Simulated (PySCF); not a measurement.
# TlO at other levels of theory, part 2 of 3

PySCF 2.14.0; each run moves one setting of the base script, with the edits that it forces. Earlier steps stand in the parts before.

### 4 Geometry optimisation

Run 2 changes step after the SCF: mp2 → optimize.

input.py reads:

```python
from pyscf import gto, scf
from pyscf.geomopt.geometric_solver import optimize

mol = gto.M(
    atom='Tl 0 0 0; O 0 0 1.928',
    basis='sbkjc',
    ecp={'Tl': 'sbkjc', 'O': 'sbkjc'},
    charge=0,
    spin=1,
    symmetry=True,
    verbose=4,
)
mf = scf.UHF(mol)
mf.kernel()
mol_eq = optimize(mf, maxsteps=30)
print('optimised geometry (angstrom)')
print(mol_eq.tostring('raw'))
print('orbital energies (hartree):', [e[max(0, n-3):n+3].round(4) for e, n in zip(mf.mo_energy, mol.nelec)])
```

Run with:

```console
$ OMP_NUM_THREADS=1 python input.py
```

What it wrote:

```text
[lines on the frontier levels of each cycle are left out]
[... 48 set-up lines left out, the same as in an earlier log ...]
init E= -186.863827044416

cycle= 1 E= -184.994461401799  delta_E= 1.87  |g|= 2.75  |ddm|= 4.03
cycle= 2 E= -186.727107578546  delta_E= -1.73  |g|= 1.54  |ddm|= 4.04
cycle= 3 E= -187.303019600632  delta_E= -0.576  |g|= 0.248  |ddm|= 1.52
cycle= 4 E= -187.328013799044  delta_E= -0.025  |g|= 0.15  |ddm|= 0.33
cycle= 5 E= -187.342977626247  delta_E= -0.015  |g|= 0.0373  |ddm|= 0.147
cycle= 6 E= -187.34707801038  delta_E= -0.0041  |g|= 0.0165  |ddm|= 0.121
cycle= 7 E= -187.34809232187  delta_E= -0.00101  |g|= 0.00766  |ddm|= 0.074
cycle= 8 E= -187.348309574702  delta_E= -0.000217  |g|= 0.00199  |ddm|= 0.049
cycle= 9 E= -187.34832124617  delta_E= -1.17e-05  |g|= 0.000626  |ddm|= 0.0109
cycle= 10 E= -187.348322153669  delta_E= -9.07e-07  |g|= 0.00029  |ddm|= 0.00195
cycle= 11 E= -187.348322406691  delta_E= -2.53e-07  |g|= 0.000107  |ddm|= 0.00104
cycle= 12 E= -187.348322451666  delta_E= -4.5e-08  |g|= 4.48e-05  |ddm|= 0.000462
cycle= 13 E= -187.348322458547  delta_E= -6.88e-09  |g|= 1.58e-05  |ddm|= 0.000216
cycle= 14 E= -187.348322459075  delta_E= -5.28e-10  |g|= 4.11e-06  |ddm|= 7.05e-05
Extra cycle  E= -187.348322459103  delta_E= -2.73e-11  |g|= 2.32e-06  |ddm|= 8.72e-06
converged SCF energy = -187.348322459103  <S^2> = 0.78425251  2S+1 = 2.0339641
Create scanner for <class 'pyscf.grad.uhf.Gradients'>
Create scanner for <class 'pyscf.scf.uhf_symm.SymAdaptedUHF'>
input.py

Current date and time:

#|     Arguments passed to driver run_optimizer():      |#
logIni                    <dir>
maxiter                   30
----------------------------------------------------------
Custom engine selected.
Bonds will be generated from interatomic distances less than 1.20 times sum of covalent radii
6 internal coordinates being used (instead of 6 Cartesians)
Internal coordinate system (atoms numbered from 1):
Distance 1-2
Translation-X 1-2
Translation-Y 1-2
Translation-Z 1-2
Rotation-A 1-2
Rotation-B 1-2
Rotation-C 1-2
> ===== Optimization Info: ====
> Job type: Energy minimization
> Maximum number of optimization cycles: 30
> Initial / maximum trust radius (Angstrom): 0.100 / 0.300
> Convergence Criteria:
> Will converge when all 5 criteria are reached:
>  |Delta-E| < 1.00e-06
>  RMS-Grad  < 3.00e-04
>  Max-Grad  < 4.50e-04
>  RMS-Disp  < 1.20e-03
>  Max-Disp  < 1.80e-03
> === End Optimization Info ===

Geometry optimization cycle 1
Cartesian coordinates (Angstrom)
 Atom        New coordinates             dX        dY        dZ
  Tl   0.000000   0.000000   0.000000    0.000000  0.000000  0.000000
   O   0.000000   0.000000   1.928000    0.000000  0.000000  0.000000

WARN: Mole.unit (angstrom) is changed to Bohr

New geometry
   1 Tl     0.000000000000   0.000000000000   0.000000000000 AA    0.000000000000   0.000000000000   0.000000000000 Bohr
   2 O      0.000000000000   0.000000000000   1.928000000000 AA    0.000000000000   0.000000000000   3.643391968161 Bohr

******** <class 'pyscf.scf.hf.SymAdaptedUHF_Scanner'> ********
method = SymAdaptedUHF_Scanner
initial guess = minao
damping factor = 0
level_shift factor = 0
DIIS = <class 'pyscf.scf.diis.CDIIS'>
diis_start_cycle = 1
diis_space = 8
diis_damp = 0
SCF conv_tol = 1e-09
SCF conv_tol_grad = None
SCF max_cycles = 50
direct_scf = True
direct_scf_tol = 1e-13
number electrons alpha = 14  beta = 13
Freeze 0 electrons in irreps []
    27 free electrons in irreps A1 E1x E1y E2x E2y
Set gradient conv threshold to 3.16228e-05
init E= -187.348322459103
cycle= 1 E= -187.348322459112  delta_E= -9.04e-12  |g|= 1.38e-06  |ddm|= 4.98e-06
Extra cycle  E= -187.348322459115  delta_E= -3.67e-12  |g|= 8.64e-07  |ddm|= 2.94e-06
converged SCF energy = -187.348322459115  <S^2> = 0.78425395  2S+1 = 2.0339655

******** <class 'pyscf.grad.rhf.Gradients_Scanner'> for <class 'pyscf.scf.hf.SymAdaptedUHF_Scanner'> ********
unit = Eh/Bohr
--------------- SymAdaptedUHF_Scanner gradients ---------------
         x                y                z
0 Tl     0.0000000000     0.0000000000     0.0900724809
1 O     0.0000000000     0.0000000000    -0.0900724809
----------------------------------------------
cycle 1: E = -187.348322459  dE = -187.348  norm(grad) = 0.127382
Step    0 : Gradient = 9.007e-02/9.007e-02 (rms/max) Energy = -187.3483224591
Hessian Eigenvalues: 5.00000e-02 5.00000e-02 5.00000e-02 ... 5.00000e-02 5.00000e-02 1.81629e-01

Geometry optimization cycle 2
Cartesian coordinates (Angstrom)
 Atom        New coordinates             dX        dY        dZ
  Tl   0.000000   0.000000  -0.100000    0.000000  0.000000 -0.100000
   O   0.000000   0.000000   2.028000    0.000000  0.000000  0.100000
New geometry
   1 Tl     0.000000000000   0.000000000000  -0.100000000003 AA    0.000000000000   0.000000000000  -0.188972612463 Bohr
   2 O      0.000000000000   0.000000000000   2.028000000003 AA    0.000000000000   0.000000000000   3.832364580624 Bohr

******** <class 'pyscf.scf.hf.SymAdaptedUHF_Scanner'> ********
method = SymAdaptedUHF_Scanner
initial guess = minao
damping factor = 0
level_shift factor = 0
DIIS = <class 'pyscf.scf.diis.CDIIS'>
diis_start_cycle = 1
diis_space = 8
diis_damp = 0
SCF conv_tol = 1e-09
SCF conv_tol_grad = None
SCF max_cycles = 50
direct_scf = True
direct_scf_tol = 1e-13
number electrons alpha = 14  beta = 13
Freeze 0 electrons in irreps []
    27 free electrons in irreps A1 E1x E1y E2x E2y
Set gradient conv threshold to 3.16228e-05
init E= -187.328043101035
cycle= 1 E= -187.363525845789  delta_E= -0.0355  |g|= 0.0254  |ddm|= 0.158
cycle= 2 E= -187.364042423034  delta_E= -0.000517  |g|= 0.0147  |ddm|= 0.0481
cycle= 3 E= -187.364181101466  delta_E= -0.000139  |g|= 0.00483  |ddm|= 0.0168
cycle= 4 E= -187.364241015003  delta_E= -5.99e-05  |g|= 0.00237  |ddm|= 0.0161
cycle= 5 E= -187.364261979699  delta_E= -2.1e-05  |g|= 0.00116  |ddm|= 0.0115
cycle= 6 E= -187.36426696719  delta_E= -4.99e-06  |g|= 0.000415  |ddm|= 0.00661
cycle= 7 E= -187.364267500639  delta_E= -5.33e-07  |g|= 7.58e-05  |ddm|= 0.00257
cycle= 8 E= -187.364267511874  delta_E= -1.12e-08  |g|= 2.35e-05  |ddm|= 0.000249
cycle= 9 E= -187.364267513192  delta_E= -1.32e-09  |g|= 9.55e-06  |ddm|= 7.6e-05
cycle= 10 E= -187.364267513453  delta_E= -2.61e-10  |g|= 3.73e-06  |ddm|= 3.39e-05
Extra cycle  E= -187.36426751348  delta_E= -2.66e-11  |g|= 2.73e-06  |ddm|= 6.03e-06
converged SCF energy = -187.36426751348  <S^2> = 0.77819769  2S+1 = 2.0280017

******** <class 'pyscf.grad.rhf.Gradients_Scanner'> for <class 'pyscf.scf.hf.SymAdaptedUHF_Scanner'> ********
unit = Eh/Bohr
--------------- SymAdaptedUHF_Scanner gradients ---------------
         x                y                z
0 Tl     0.0000000000     0.0000000000     0.0063259721
1 O     0.0000000000     0.0000000000    -0.0063259721
----------------------------------------------
cycle 2: E = -187.364267513  dE = -0.0159451  norm(grad) = 0.00894628
Step    1 : Displace = 1.000e-01/1.000e-01 (rms/max) Trust = 1.000e-01 (=) Grad = 6.326e-03/6.326e-03 (rms/max) E (change) = -187.3642675135 (-1.595e-02) Quality = 0.757
Hessian Eigenvalues: 5.00000e-02 5.00000e-02 5.00000e-02 ... 5.00000e-02 5.00000e-02 2.21584e-01

Geometry optimization cycle 3
Cartesian coordinates (Angstrom)
 Atom        New coordinates             dX        dY        dZ
  Tl   0.000000   0.000000  -0.107554    0.000000  0.000000 -0.007554
   O   0.000000   0.000000   2.035554    0.000000  0.000000  0.007554
New geometry
   1 Tl     0.000000000000   0.000000000000  -0.107553714422 AA    0.000000000000   0.000000000000  -0.203247063937 Bohr
   2 O      0.000000000000   0.000000000000   2.035553714422 AA    0.000000000000   0.000000000000   3.846639032099 Bohr

******** <class 'pyscf.scf.hf.SymAdaptedUHF_Scanner'> ********
method = SymAdaptedUHF_Scanner
initial guess = minao
damping factor = 0
level_shift factor = 0
DIIS = <class 'pyscf.scf.diis.CDIIS'>
diis_start_cycle = 1
diis_space = 8
diis_damp = 0
SCF conv_tol = 1e-09
SCF conv_tol_grad = None
SCF max_cycles = 50
direct_scf = True
direct_scf_tol = 1e-13
number electrons alpha = 14  beta = 13
Freeze 0 electrons in irreps []
    27 free electrons in irreps A1 E1x E1y E2x E2y
Set gradient conv threshold to 3.16228e-05
init E= -187.361263650695
cycle= 1 E= -187.364389340234  delta_E= -0.00313  |g|= 0.00203  |ddm|= 0.0104
cycle= 2 E= -187.364391914271  delta_E= -2.57e-06  |g|= 0.00126  |ddm|= 0.00354
cycle= 3 E= -187.364392796518  delta_E= -8.82e-07  |g|= 0.000293  |ddm|= 0.00123
cycle= 4 E= -187.364393018051  delta_E= -2.22e-07  |g|= 0.000144  |ddm|= 0.00101
cycle= 5 E= -187.364393100079  delta_E= -8.2e-08  |g|= 6.2e-05  |ddm|= 0.000769
cycle= 6 E= -187.364393117126  delta_E= -1.7e-08  |g|= 1.36e-05  |ddm|= 0.000459
cycle= 7 E= -187.364393117533  delta_E= -4.07e-10  |g|= 4.66e-06  |ddm|= 5.73e-05
Extra cycle  E= -187.364393117555  delta_E= -2.22e-11  |g|= 2.32e-06  |ddm|= 7.71e-06
converged SCF energy = -187.364393117555  <S^2> = 0.7777569  2S+1 = 2.0275669

******** <class 'pyscf.grad.rhf.Gradients_Scanner'> for <class 'pyscf.scf.hf.SymAdaptedUHF_Scanner'> ********
unit = Eh/Bohr
--------------- SymAdaptedUHF_Scanner gradients ---------------
         x                y                z
0 Tl     0.0000000000     0.0000000000     0.0025167057
1 O     0.0000000000     0.0000000000    -0.0025167057
----------------------------------------------
cycle 3: E = -187.364393118  dE = -0.000125604  norm(grad) = 0.00355916
Step    2 : Displace = 7.554e-03/7.554e-03 (rms/max) Trust = 1.414e-01 (+) Grad = 2.517e-03/2.517e-03 (rms/max) E (change) = -187.3643931176 (-1.256e-04) Quality = 1.391
Hessian Eigenvalues: 5.00000e-02 5.00000e-02 5.00000e-02 ... 5.00000e-02 5.00000e-02 1.33430e-01

Geometry optimization cycle 4
Cartesian coordinates (Angstrom)
 Atom        New coordinates             dX        dY        dZ
  Tl   0.000000   0.000000  -0.112544    0.000000  0.000000 -0.004991
   O   0.000000   0.000000   2.040544    0.000000  0.000000  0.004991
New geometry
   1 Tl     0.000000000000   0.000000000000  -0.112544301696 AA    0.000000000000   0.000000000000  -0.212677907086 Bohr
   2 O      0.000000000000   0.000000000000   2.040544301696 AA    0.000000000000   0.000000000000   3.856069875248 Bohr

******** <class 'pyscf.scf.hf.SymAdaptedUHF_Scanner'> ********
method = SymAdaptedUHF_Scanner
initial guess = minao
damping factor = 0
level_shift factor = 0
DIIS = <class 'pyscf.scf.diis.CDIIS'>
diis_start_cycle = 1
diis_space = 8
diis_damp = 0
SCF conv_tol = 1e-09
SCF conv_tol_grad = None
SCF max_cycles = 50
direct_scf = True
direct_scf_tol = 1e-13
number electrons alpha = 14  beta = 13
Freeze 0 electrons in irreps []
    27 free electrons in irreps A1 E1x E1y E2x E2y
Set gradient conv threshold to 3.16228e-05
init E= -187.36237412062
cycle= 1 E= -187.364416373069  delta_E= -0.00204  |g|= 0.00135  |ddm|= 0.00676
cycle= 2 E= -187.364417482495  delta_E= -1.11e-06  |g|= 0.000837  |ddm|= 0.00233
cycle= 3 E= -187.364417870153  delta_E= -3.88e-07  |g|= 0.000189  |ddm|= 0.000813
cycle= 4 E= -187.36441796282  delta_E= -9.27e-08  |g|= 9.3e-05  |ddm|= 0.000652
cycle= 5 E= -187.36441799728  delta_E= -3.45e-08  |g|= 4e-05  |ddm|= 0.000499
cycle= 6 E= -187.364418004427  delta_E= -7.15e-09  |g|= 8.03e-06  |ddm|= 0.0003
cycle= 7 E= -187.364418004579  delta_E= -1.52e-10  |g|= 2.71e-06  |ddm|= 3.5e-05
Extra cycle  E= -187.364418004586  delta_E= -7.5e-12  |g|= 1.35e-06  |ddm|= 4.44e-06
converged SCF energy = -187.364418004586  <S^2> = 0.77746487  2S+1 = 2.0272788

******** <class 'pyscf.grad.rhf.Gradients_Scanner'> for <class 'pyscf.scf.hf.SymAdaptedUHF_Scanner'> ********
unit = Eh/Bohr
--------------- SymAdaptedUHF_Scanner gradients ---------------
         x                y                z
0 Tl     0.0000000000     0.0000000000     0.0001400797
1 O     0.0000000000     0.0000000000    -0.0001400797
----------------------------------------------
cycle 4: E = -187.364418005  dE = -2.4887e-05  norm(grad) = 0.000198103
Step    3 : Displace = 4.991e-03/4.991e-03 (rms/max) Trust = 2.000e-01 (+) Grad = 1.401e-04/1.401e-04 (rms/max) E (change) = -187.3644180046 (-2.489e-05) Quality = 1.049
Hessian Eigenvalues: 5.00000e-02 5.00000e-02 5.00000e-02 ... 5.00000e-02 5.00000e-02 1.26003e-01

Geometry optimization cycle 5
Cartesian coordinates (Angstrom)
 Atom        New coordinates             dX        dY        dZ
  Tl   0.000000   0.000000  -0.112838    0.000000  0.000000 -0.000294
   O   0.000000   0.000000   2.040838    0.000000  0.000000  0.000294
New geometry
   1 Tl     0.000000000000   0.000000000000  -0.112838449739 AA    0.000000000000   0.000000000000  -0.213233766327 Bohr
   2 O      0.000000000000   0.000000000000   2.040838449739 AA    0.000000000000   0.000000000000   3.856625734488 Bohr

******** <class 'pyscf.scf.hf.SymAdaptedUHF_Scanner'> ********
method = SymAdaptedUHF_Scanner
initial guess = minao
damping factor = 0
level_shift factor = 0
DIIS = <class 'pyscf.scf.diis.CDIIS'>
diis_start_cycle = 1
diis_space = 8
diis_damp = 0
SCF conv_tol = 1e-09
SCF conv_tol_grad = None
SCF max_cycles = 50
direct_scf = True
direct_scf_tol = 1e-13
number electrons alpha = 14  beta = 13
Freeze 0 electrons in irreps []
    27 free electrons in irreps A1 E1x E1y E2x E2y
Set gradient conv threshold to 3.16228e-05
init E= -187.364297121668
cycle= 1 E= -187.364418078669  delta_E= -0.000121  |g|= 7.96e-05  |ddm|= 0.000397
cycle= 2 E= -187.364418082526  delta_E= -3.86e-09  |g|= 4.95e-05  |ddm|= 0.000138
cycle= 3 E= -187.364418083885  delta_E= -1.36e-09  |g|= 1.12e-05  |ddm|= 4.8e-05
cycle= 4 E= -187.36441808421  delta_E= -3.25e-10  |g|= 5.53e-06  |ddm|= 3.87e-05
Extra cycle  E= -187.364418084288  delta_E= -7.87e-11  |g|= 3.76e-06  |ddm|= 1.58e-05
converged SCF energy = -187.364418084288  <S^2> = 0.77745245  2S+1 = 2.0272666

******** <class 'pyscf.grad.rhf.Gradients_Scanner'> for <class 'pyscf.scf.hf.SymAdaptedUHF_Scanner'> ********
unit = Eh/Bohr
--------------- SymAdaptedUHF_Scanner gradients ---------------
         x                y                z
0 Tl     0.0000000000     0.0000000000     0.0000025725
1 O     0.0000000000     0.0000000000    -0.0000025725
----------------------------------------------
cycle 5: E = -187.364418084  dE = -7.97018e-08  norm(grad) = 3.63802e-06
Step    4 : Displace = 2.941e-04/2.941e-04 (rms/max) Trust = 2.828e-01 (+) Grad = 2.572e-06/2.572e-06 (rms/max) E (change) = -187.3644180843 (-7.970e-08) Quality = 1.024
Hessian Eigenvalues: 5.00000e-02 5.00000e-02 5.00000e-02 ... 5.00000e-02 5.00000e-02 1.26003e-01
Converged! =D

    #| If this code has benefited your research, please support us by citing: |#
    #| Wang, L.-P.; Song, C.C. (2016) "Geometry optimization made simple with |#
    #| translation and rotation coordinates", J. Chem, Phys. 144, 214108.     |#
    #|                                     |#
optimised geometry (angstrom)
Tl          0.00000000        0.00000000       -0.11283845
O           0.00000000        0.00000000        2.04083845
orbital energies (hartree): [array([-0.4596, -0.4596, -0.3772,  0.0465,  0.0465,  0.1305]), array([-0.4218, -0.4019, -0.4019,  0.0514,  0.0514,  0.0577])]
```

Wall time 4.9 s (1 thread of Arm Neoverse V1, shared host); peak memory 0.14 GiB.

Outcome: at the starting geometry E(SCF) = -187.348322 Eh (no change), 14 cycles, ⟨S²⟩ = 0.784, optimised bond 2.154 Å in 5 steps; the optimisation lowers the energy by 0.438 eV.

The steps of the relaxation:

```
step  energy from step 1 (hartree)
   1                      0.000000
   2                     -0.015945
   3                     -0.016071
   4                     -0.016096
   5                     -0.016096
```

The bond:

```csv
bond,before (Å),after (Å),change (Å)
Tl1–O2,1.928,2.154,+0.226
```

(Continued in part 3 of 3.)
